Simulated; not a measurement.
# PtS2 (fluorite type): Wannier functions and tight-binding models, part 2 of 4

Aim: build maximally localised Wannier functions for PtS2 (fluorite type) from several sets of trial orbitals, and check spreads and centres, and how well the models interpolate the bands. The runs, in order: PBE, anion s p, 6×6×6; PBE, anion s p, 4×4×4; PBE, anion p, 6×6×6; PBE, metal d and anion p, 6×6×6; PBE, metal d and anion p, disentangled, 6×6×6; PBE, metal d, 6×6×6; r2SCAN, anion s p, 6×6×6; r2SCAN, anion p, 6×6×6; r2SCAN, metal d and anion p, 6×6×6 (level, trial orbitals, Wannier mesh).

Plane waves, PAW; no spin-orbit coupling unless a run is so named. The steps go on from the part before.

### Step 4. PBE, anion p, 6×6×6

input.yaml

```yaml
crystal:
  lattice:
    - [0.0, 2.9757935506, 2.9757935506]
    - [2.9757935506, 0.0, 2.9757935506]
    - [2.9757935506, 2.9757935506, 0.0]
  atoms:
    - { symbol: Pt, position: [0.0, 0.0, 0.0] }
    - { symbol: S, position: [0.25, 0.25, 0.25] }
    - { symbol: S, position: [0.75, 0.75, 0.75] }
kpoints:
  mp_grid: { grid: [6, 6, 6] }
  band_path:
    path:
      - [[0.0, 0.0, 0.0], [0.5, -2.140341704783e-35, 0.5], [0.625, 0.25, 0.625]]
      - [[0.375, 0.375, 0.75], [0.0, 0.0, 0.0], [0.5, 0.5, 0.5], [0.5, 0.25, 0.75], [0.5, -2.140341704783e-35, 0.5]]
    npoints: 10
hamiltonian:
  xc: pbe
scf:
  occupations: { method: fermi_dirac, width: 0.02 }
  n_extra_bands: 6
output:
  forces: false
  stress: false
  eigenvalues: true
  wannier:
    kmesh: [6, 6, 6]
    projections: [{ species: S, l: p, shell: 3 }]
    minimise: true
    write_hr: true
    conv_tol: 1.0e-08
    max_iter: 3000
```

The run is started by

```console
$ dft run input.yaml --threads 4 --pin off --max-ram 3686MiB --backend cpu --events-out ev --progress --plain --runs-dir out
```

The log of the run:

```text
Warning: RAYON_NUM_THREADS=4 ignored (pool sized by the plan → 4); use --threads N
scf.n_extra_bands = 6 over 15 filled bands (N_el = 30.0): the run solves 21 bands
Engine: dft, aarch64-unknown-linux-gnu
Pseudopotentials: kind: paw
Pseudopotential: Pt, paw, valence charge 18, recommended cutoff 420 eV (normal), Pt.paw
Pseudopotential: S, paw, valence charge 6, recommended cutoff 420 eV (normal), S.paw
Functional definition: PBE
  parameter kappa = 0.804
  parameter beta = 0.06672455060314922
  exchange = pbe_x(kappa = kappa, mu = beta*pi^2/3)
  correlation = pbe_c(beta = beta)
Crystal: 3 atoms, lattice volume = 52.703 Å³
Basis set: ecut = 420 eV, 965 PW (Γ)
Bands: 21, of which v1, the nominal top of the filled ones, is band 15 counted from 1 (14 counted from 0)
Symmetry: 48 space group operations
Space group: Fm-3m (ITA 225), of the structure as read, at distance tolerance 3.7e-5 Å
k-points: 16 of 216
Non-local potential: Pt, projectors of the file, l = 0: 3, l = 1: 2, l = 2: 2, l = 3: 1
Non-local potential: S, projectors of the file, l = 0: 2, l = 1: 2, l = 2: 2
PAW form: soft (Blöchl's): semilocal exchange-correlation on the pseudo side does not see the compensation charge
PAW one-centre angular grid: Pt, 590 points (default); XC on 64 Gauss nodes
PAW one-centre angular grid: S, 110 points (default); XC on 64 Gauss nodes
Initial density: superposition of atomic densities (neutral atoms: chi_scale 0, normalization atom), corrected by the library's trained network
Initial wavefunctions: pseudopotential atomic-orbital guess
Functional: x = pbe(κ = 0.804, μ = 0.2195149727645171), c = pbe(β = 0.06672455060314922)
SCF iter   1: F=—  HF=-14326.384554 eV  |F-HF|=—  |Δ(HF+E_count)|=         —  Δρ=7.72e-3  dr2=1.98e-2  ethr=1.77e-3  ⟨swp⟩=6.1  Hψ=1703  notcnv=0  defer=1
preconditioner: auto → LDOS  [insulator: Δε(μ)=0.245 eV  Ē_g=10.440 eV  σ=0.020 eV  W_gap=0.76  n_scr=14 (ndim 8)  ℏωp=24.0 eV  f_vac=0.032  D(μ)=1.58/eV (n_scr^D=14)  ε∞_Penn≈6.3  β→1.0]
SCF iter   2: F=—  HF=-14326.382413 eV  |F-HF|=—  |Δ(HF+E_count)|=   2.14e-3  Δρ=2.38e-3  dr2=2.84e-3  ethr=6.61e-5  ⟨swp⟩=2.1  Hψ=702  notcnv=0  defer=7
SCF iter   3: F=—  HF=-14326.381785 eV  |F-HF|=—  |Δ(HF+E_count)|=   6.28e-4  Δρ=5.35e-4  dr2=1.65e-4  ethr=9.45e-6  ⟨swp⟩=2.0  Hψ=639  notcnv=0  defer=7
SCF iter   4: F=—  HF=-14326.381752 eV  |F-HF|=—  |Δ(HF+E_count)|=   3.34e-5  Δρ=7.19e-5  dr2=2.96e-6  ethr=5.49e-7  ⟨swp⟩=2.4  Hψ=474  notcnv=0  defer=7
SCF iter   5: F=—  HF=-14326.381754 eV  |F-HF|=—  |Δ(HF+E_count)|=   2.58e-6  Δρ=4.42e-6  dr2=1.11e-8  ethr=9.86e-9  ⟨swp⟩=2.3  Hψ=509  notcnv=0  defer=7
SCF iter   6: F=-14326.381754 eV  HF=-14326.381754 eV  |F-HF|=2.91e-11  |Δ(HF+E_count)|=   1.45e-8  Δρ=5.64e-7  dr2=7.92e-11  ethr=3.71e-11  ⟨swp⟩=2.9  Hψ=1050  notcnv=0
SCF 1 converged in 6 iterations: F = -14326.381754 eV  dr2 = 7.92e-11
NSCF: frozen V_eff on 62 k-points
NSCF: frozen V_eff on 19 k-points
the Wannier pass solved 19 of the 216 points of its mesh, and has the states at the others by symmetry: states obtained by the crystal's operations at points that were solved too leave a residual of 4.96e-13 eV (read by the count's bands and the next), within 4.17e-6 eV
NSCF: frozen V_eff on 19 k-points
the Wannier pass solved 19 of the 216 points of its mesh, and has the states at the others by symmetry: states obtained by the crystal's operations at points that were solved too leave a residual of 3.99e-13 eV (read by the count's bands and the next), within 4.17e-6 eV
SCF converged after 6 iterations
Free energy (F): -14326.381754 eV
Harris-Foulkes:  -14326.381754 eV  (|F-HF|=2.91e-11)
Internal energy: -14326.379507 eV  (E = F + TS)
E sigma→0 (E₀):  -14326.380631 eV
Entropy (-TS):   -0.002247 eV (-0.749 meV/atom)
Fermi energy:    12.521701 eV
--- Per-component energies (eV) ---
  E_band       = -282.937057
  E_kinetic    = 845.815116
  E_local      = -2610.294249  (includes V_loc(G=0)·N_el)
  E_nonlocal   = 258.717646
  E_hartree    = 997.753303
  E_xc         = -454.080860
  E_vxc        = -475.260869  (∫ρ·V_xc dr)
  E_paw        = -10653.884103  (= ΣΔE_a)
  E_vpaw       = -297.421783  (= ΣTr[D̂ρ^β])
  E_aug_tail   = 0.000207  (compensation charges beyond the density's cutoff)
  E_ewald      = -2710.406567
  E_smearing   = -0.002247  (= −TS)
  E_closure    = 0.000000  (closes the sum)
  Σ components = -14326.381754   (vs F -14326.381754, Δ=0.00e0)
--- Band table (eV; the first three rows and the last of 16) ---
  k-point 0: bands = ["-87.1469", "-41.3522", "-41.3522", "-41.3522", "-3.6904", "0.8208", "5.2001", "5.2001", "5.2001", "8.3611", "8.3611", "10.9789", "10.9789", "10.9789", "12.9152", "12.9152", "12.9152", "15.4138", "16.0685", "16.0685", "16.0685"]
  k-point 1: bands = ["-87.1469", "-41.3529", "-41.3523", "-41.3523", "-3.4264", "0.2982", "5.3674", "5.3674", "6.0239", "8.1752", "8.1752", "9.5186", "10.6711", "10.6711", "12.1458", "12.7727", "12.7727", "15.8232", "16.9106", "16.9106", "17.7091"]
  k-point 2: bands = ["-87.1469", "-41.3543", "-41.3526", "-41.3526", "-2.7142", "-0.6616", "5.7329", "5.7329", "7.5392", "7.6456", "8.0454", "8.0454", "9.6460", "9.6460", "10.9878", "12.8645", "12.8645", "16.6158", "18.7355", "18.7355", "19.4760"]
  k-point 15: bands = ["-87.1469", "-41.3546", "-41.3537", "-41.3533", "-1.6410", "-1.2208", "4.2519", "5.6055", "6.9165", "7.3862", "7.5222", "8.7490", "9.3292", "10.5075", "12.1396", "12.3014", "13.9931", "15.4789", "18.7841", "19.9380", "21.2326"]
Wannier search: line search 1 of at most 3000: gauge-dependent spread (as the search counts it) 0.3951243 Å², largest recent change 4.2e-2 Å² and fall left 1.1e-5 Å² against conv_tol 1.0e-8 Å², 0 stops escaped
```

Wall time 2.2 s (4 threads of Arm Neoverse V1, shared host); peak memory 0.4 GiB.

wannier.win names the bands that the functions span: combinations of 7-17 (counted from 1; 15 are filled by count, though the bands overlap). Combinations are drawn from entangled bands, so such a model needn't follow any one band.

The head of wannier.spreads.toml:

```toml
omega_i_ang2 = 18.321990144802
omega_d_ang2 = 0.03195867843143598
omega_od_ang2 = 0.32124476940152036
omega_total_ang2 = 18.675193592634958
least_projectability = 0.5983166160592356
b_vectors_match_mmn = true
n_iter = 26
converged = true
rejected_fitted_steps = 0
```

The functions (centres in Å, on-site energies from the highest level of the last filled band):

```
n      x      y      z  spread (Å²)  on-site (eV)  nearest atoms  distance (Å)
1  1.544  1.517  1.459        3.112        -4.344             S2          0.07
2  1.459  1.431  1.459        3.113        -4.344             S2          0.07
3  1.459  1.516  1.544        3.113        -4.344             S2          0.07
4  4.492  4.407  4.435        3.113        -4.344             S3          0.07
5  4.407  4.492  4.435        3.112        -4.344             S3          0.07
6  4.492  4.492  4.520        3.113        -4.344             S3          0.07
```

The largest hoppings ⟨m, 0|H|n, R⟩, one of each Hermitian pair (signs follow the phases of the functions):

```csv
m,n,R,distance (Å),t (eV)
6,3,1 0 0,3.03,-0.948
4,2,1 0 0,3.03,-0.948
6,3,0 1 1,2.92,-0.944
4,2,0 1 1,2.92,-0.944
4,2,0 0 1,2.98,0.865
4,2,1 1 0,2.98,0.865
6,3,0 1 0,2.98,0.865
6,3,1 0 1,2.98,0.865
```

Interpolated bands at the corners of the path, eV from the highest level of the last filled band:

```
point     e1     e2     e3     e4     e5     e6
    Γ  -7.04  -7.04  -7.04  -1.94  -1.94  -1.94
    X  -9.02  -6.38  -6.38  -0.35   0.33   0.33
    U  -8.55  -7.14  -6.33  -1.22  -1.17  -0.14
    K  -8.55  -7.14  -6.33  -1.21  -1.17  -0.14
    Γ  -7.04  -7.04  -7.04  -1.94  -1.94  -1.94
    L  -6.16  -5.51  -5.51  -4.35  -4.35  -4.22
    W  -8.43  -7.65  -4.77  -4.66  -0.73   0.79
    X  -9.02  -6.38  -6.38  -0.35   0.33   0.33
```

Along the path each interpolated band stays within 0.68, 0.75, 1.05, 1.47, 1.50, 1.50 eV of the nearest computed level, from the lowest band up.

Misses of an eV or more mean that the model does not follow those bands.

### Step 5. PBE, metal d and anion p, 6×6×6

input.yaml: that of step 4 with these lines changed.

```diff
@@ -27,3 +27,3 @@
     kmesh: [6, 6, 6]
-    projections: [{ species: S, l: p, shell: 3 }]
+    projections: [{ species: Pt, l: d, shell: 5 }, { species: S, l: p, shell: 3 }]
     minimise: true
@@ -32 +32,5 @@
     max_iter: 3000
+  write_density: true
+  write_potential: true
+  elf: true
+  volumetric_format: npy
```

The run is started by

```console
$ dft run input.yaml --threads 4 --pin off --max-ram 3686MiB --backend cpu --events-out ev --progress --plain --runs-dir out
```

The log of the run:

```text
Warning: RAYON_NUM_THREADS=4 ignored (pool sized by the plan → 4); use --threads N
scf.n_extra_bands = 6 over 15 filled bands (N_el = 30.0): the run solves 21 bands
[... 9 set-up lines as earlier in the session ...]
Crystal: 3 atoms, lattice volume = 52.703 Å³
Basis set: ecut = 420 eV, 965 PW (Γ)
Bands: 21, of which v1, the nominal top of the filled ones, is band 15 counted from 1 (14 counted from 0)
[... 2 set-up lines as earlier in the session ...]
k-points: 16 of 216
[... 8 set-up lines as earlier in the session ...]
SCF iter   1: F=—  HF=-14326.384554 eV  |F-HF|=—  |Δ(HF+E_count)|=         —  Δρ=7.72e-3  dr2=1.98e-2  ethr=1.77e-3  ⟨swp⟩=6.1  Hψ=1703  notcnv=0  defer=1
preconditioner: auto → LDOS  [insulator: Δε(μ)=0.245 eV  Ē_g=10.440 eV  σ=0.020 eV  W_gap=0.76  n_scr=14 (ndim 8)  ℏωp=24.0 eV  f_vac=0.032  D(μ)=1.58/eV (n_scr^D=14)  ε∞_Penn≈6.3  β→1.0]
SCF iter   2: F=—  HF=-14326.382413 eV  |F-HF|=—  |Δ(HF+E_count)|=   2.14e-3  Δρ=2.38e-3  dr2=2.84e-3  ethr=6.61e-5  ⟨swp⟩=2.1  Hψ=702  notcnv=0  defer=7
SCF iter   3: F=—  HF=-14326.381785 eV  |F-HF|=—  |Δ(HF+E_count)|=   6.28e-4  Δρ=5.35e-4  dr2=1.65e-4  ethr=9.45e-6  ⟨swp⟩=2.0  Hψ=639  notcnv=0  defer=7
SCF iter   4: F=—  HF=-14326.381752 eV  |F-HF|=—  |Δ(HF+E_count)|=   3.34e-5  Δρ=7.19e-5  dr2=2.96e-6  ethr=5.49e-7  ⟨swp⟩=2.4  Hψ=474  notcnv=0  defer=7
SCF iter   5: F=—  HF=-14326.381754 eV  |F-HF|=—  |Δ(HF+E_count)|=   2.58e-6  Δρ=4.42e-6  dr2=1.11e-8  ethr=9.86e-9  ⟨swp⟩=2.3  Hψ=509  notcnv=0  defer=7
SCF iter   6: F=-14326.381754 eV  HF=-14326.381754 eV  |F-HF|=2.91e-11  |Δ(HF+E_count)|=   1.45e-8  Δρ=5.64e-7  dr2=7.92e-11  ethr=3.71e-11  ⟨swp⟩=2.9  Hψ=1050  notcnv=0
SCF 1 converged in 6 iterations: F = -14326.381754 eV  dr2 = 7.92e-11
NSCF: frozen V_eff on 62 k-points
NSCF: frozen V_eff on 19 k-points
the Wannier pass solved 19 of the 216 points of its mesh, and has the states at the others by symmetry: states obtained by the crystal's operations at points that were solved too leave a residual of 4.96e-13 eV (read by the count's bands and the next), within 4.17e-6 eV
NSCF: frozen V_eff on 19 k-points
the Wannier pass solved 19 of the 216 points of its mesh, and has the states at the others by symmetry: states obtained by the crystal's operations at points that were solved too leave a residual of 5.81e-13 eV (read by the count's bands and the next), within 4.17e-6 eV
SCF converged after 6 iterations
Free energy (F): -14326.381754 eV
Harris-Foulkes:  -14326.381754 eV  (|F-HF|=2.91e-11)
Internal energy: -14326.379507 eV  (E = F + TS)
E sigma→0 (E₀):  -14326.380631 eV
Entropy (-TS):   -0.002247 eV (-0.749 meV/atom)
Fermi energy:    12.521701 eV
--- Per-component energies (eV) ---
  E_band       = -282.937057
  E_kinetic    = 845.815116
  E_local      = -2610.294249  (includes V_loc(G=0)·N_el)
  E_nonlocal   = 258.717646
  E_hartree    = 997.753303
  E_xc         = -454.080860
  E_vxc        = -475.260869  (∫ρ·V_xc dr)
  E_paw        = -10653.884103  (= ΣΔE_a)
  E_vpaw       = -297.421783  (= ΣTr[D̂ρ^β])
  E_aug_tail   = 0.000207  (compensation charges beyond the density's cutoff)
  E_ewald      = -2710.406567
  E_smearing   = -0.002247  (= −TS)
  E_closure    = 0.000000  (closes the sum)
  Σ components = -14326.381754   (vs F -14326.381754, Δ=0.00e0)
--- Band table (eV; the first three rows and the last of 16) ---
  k-point 0: bands = ["-87.1469", "-41.3522", "-41.3522", "-41.3522", "-3.6904", "0.8208", "5.2001", "5.2001", "5.2001", "8.3611", "8.3611", "10.9789", "10.9789", "10.9789", "12.9152", "12.9152", "12.9152", "15.4138", "16.0685", "16.0685", "16.0685"]
  k-point 1: bands = ["-87.1469", "-41.3529", "-41.3523", "-41.3523", "-3.4264", "0.2982", "5.3674", "5.3674", "6.0239", "8.1752", "8.1752", "9.5186", "10.6711", "10.6711", "12.1458", "12.7727", "12.7727", "15.8232", "16.9106", "16.9106", "17.7091"]
  k-point 2: bands = ["-87.1469", "-41.3543", "-41.3526", "-41.3526", "-2.7142", "-0.6616", "5.7329", "5.7329", "7.5392", "7.6456", "8.0454", "8.0454", "9.6460", "9.6460", "10.9878", "12.8645", "12.8645", "16.6158", "18.7355", "18.7355", "19.4760"]
  k-point 15: bands = ["-87.1469", "-41.3546", "-41.3537", "-41.3533", "-1.6410", "-1.2208", "4.2519", "5.6055", "6.9165", "7.3862", "7.5222", "8.7490", "9.3292", "10.5075", "12.1396", "12.3014", "13.9931", "15.4789", "18.7841", "19.9380", "21.2326"]
Wannier search: line search 1 of at most 3000: gauge-dependent spread (as the search counts it) 0.9279802 Å², largest recent change 1.7e-1 Å² and fall left 4.0e-5 Å² against conv_tol 1.0e-8 Å², 0 stops escaped
```

Run time: 3 s. Hardware: 4 threads of Arm Neoverse V1, shared host; peak memory 0.43 GiB.

wannier.win, as written (k points left out):

```
! dft wannier90 interface
! projections by site (counted from 0) and shell: 0 5D, 1 3P, 2 3P
! states of the run's bands (counted from 1): 7-17
! their least projectability: 0.5430
num_bands = 11
num_wann  = 11
num_iter  = 2000
conv_tol = 1e-8
conv_window = 5
guiding_centres = true
write_hr = true

begin unit_cell_cart
Ang
  0.0  2.9757935506  2.9757935506
  2.9757935506  0.0  2.9757935506
  2.9757935506  2.9757935506  0.0
end unit_cell_cart

begin atoms_frac
Pt  0.0  0.0  0.0
S  0.25  0.25  0.25
S  0.75  0.75  0.75
end atoms_frac

mp_grid = 6 6 6
```

wannier.win names the bands that the functions span: 7-17 (counted from 1; 15 are filled by count, though the bands overlap).

The head of wannier.spreads.toml:

```toml
omega_i_ang2 = 16.0504454756961
omega_d_ang2 = 0.005296348437986233
omega_od_ang2 = 0.8578191311066978
omega_total_ang2 = 16.913560955240786
least_projectability = 0.542972196281185
b_vectors_match_mmn = true
n_iter = 48
converged = true
rejected_fitted_steps = 0
```

The functions (centres in Å, on-site energies from the highest level of the last filled band):

| n | x | y | z | spread (Å²) | on-site (eV) | nearest atoms | distance (Å) |
| --- | --- | --- | --- | --- | --- | --- | --- |
| 1 | 0.000 | 0.000 | 0.000 | 1.158 | -4.267 | Pt1 | 0.00 |
| 2 | 0.000 | 0.000 | 0.000 | 1.226 | -3.592 | Pt1 | 0.00 |
| 3 | 0.000 | 0.000 | 0.000 | 1.226 | -3.592 | Pt1 | 0.00 |
| 4 | 0.000 | 0.000 | 0.000 | 1.190 | -3.951 | Pt1 | 0.00 |
| 5 | 0.000 | 0.000 | 0.000 | 1.190 | -3.951 | Pt1 | 0.00 |
| 6 | 1.521 | 1.554 | 1.455 | 1.820 | -3.970 | S2 | 0.08 |
| 7 | 1.422 | 1.454 | 1.455 | 1.820 | -3.970 | S2 | 0.08 |
| 8 | 1.521 | 1.455 | 1.554 | 1.820 | -3.970 | S2 | 0.08 |
| 9 | 4.530 | 4.497 | 4.497 | 1.820 | -3.970 | S3 | 0.08 |
| 10 | 4.430 | 4.398 | 4.497 | 1.820 | -3.970 | S3 | 0.08 |
| 11 | 4.430 | 4.497 | 4.398 | 1.820 | -3.970 | S3 | 0.08 |

The largest hoppings ⟨m, 0|H|n, R⟩, one of each Hermitian pair (signs follow the phases of the functions):

```
 m  n      R  distance (Å)  t (eV)
 6  3  0 0 1          2.50  -1.453
10  3  1 1 0          2.50  -1.453
 9  2  1 1 1          2.50  -1.453
 2  7  0 0 0          2.50   1.453
 8  5  0 1 0          2.50  -0.895
11  5  1 0 1          2.50   0.895
11  4  1 0 1          2.50  -0.894
 8  4  0 1 0          2.50   0.894
11  7  1 0 1          2.91   0.868
10  7  1 1 0          2.91  -0.868
10  8  1 0 0          2.91  -0.868
 9  6  1 1 0          2.91   0.868
11  6  1 0 0          2.91   0.868
 9  8  1 0 1          2.91   0.868
```

Interpolated bands at the corners of the path, eV from the highest level of the last filled band (the lowest 3 left out):

```
point     e4     e5     e6     e7     e8     e9    e10   e11
    Γ  -4.55  -4.55  -1.94  -1.94  -1.94   0.00   0.00  0.00
    X  -5.41  -5.41  -4.39  -4.09  -2.86  -0.35   0.76  0.76
    U  -5.77  -5.11  -4.01  -3.79  -2.34  -1.34   0.30  0.33
    K  -5.77  -5.11  -4.01  -3.79  -2.34  -1.34   0.30  0.32
    Γ  -4.55  -4.55  -1.94  -1.94  -1.94   0.00   0.00  0.00
    L  -4.36  -4.36  -4.35  -4.35  -4.22  -2.65   0.04  0.04
    W  -5.72  -5.39  -4.16  -3.41  -1.74  -1.74  -0.68  1.16
    X  -5.41  -5.41  -4.39  -4.09  -2.86  -0.35   0.76  0.76
```

Along the path each interpolated band stays within 0.00, 0.00, 0.01, 0.00, 0.00, 0.01, 0.01, 0.00, 0.03, 0.02, 0.01 eV of the nearest computed level, from the lowest band up.

(Continued in part 3 of 4.)
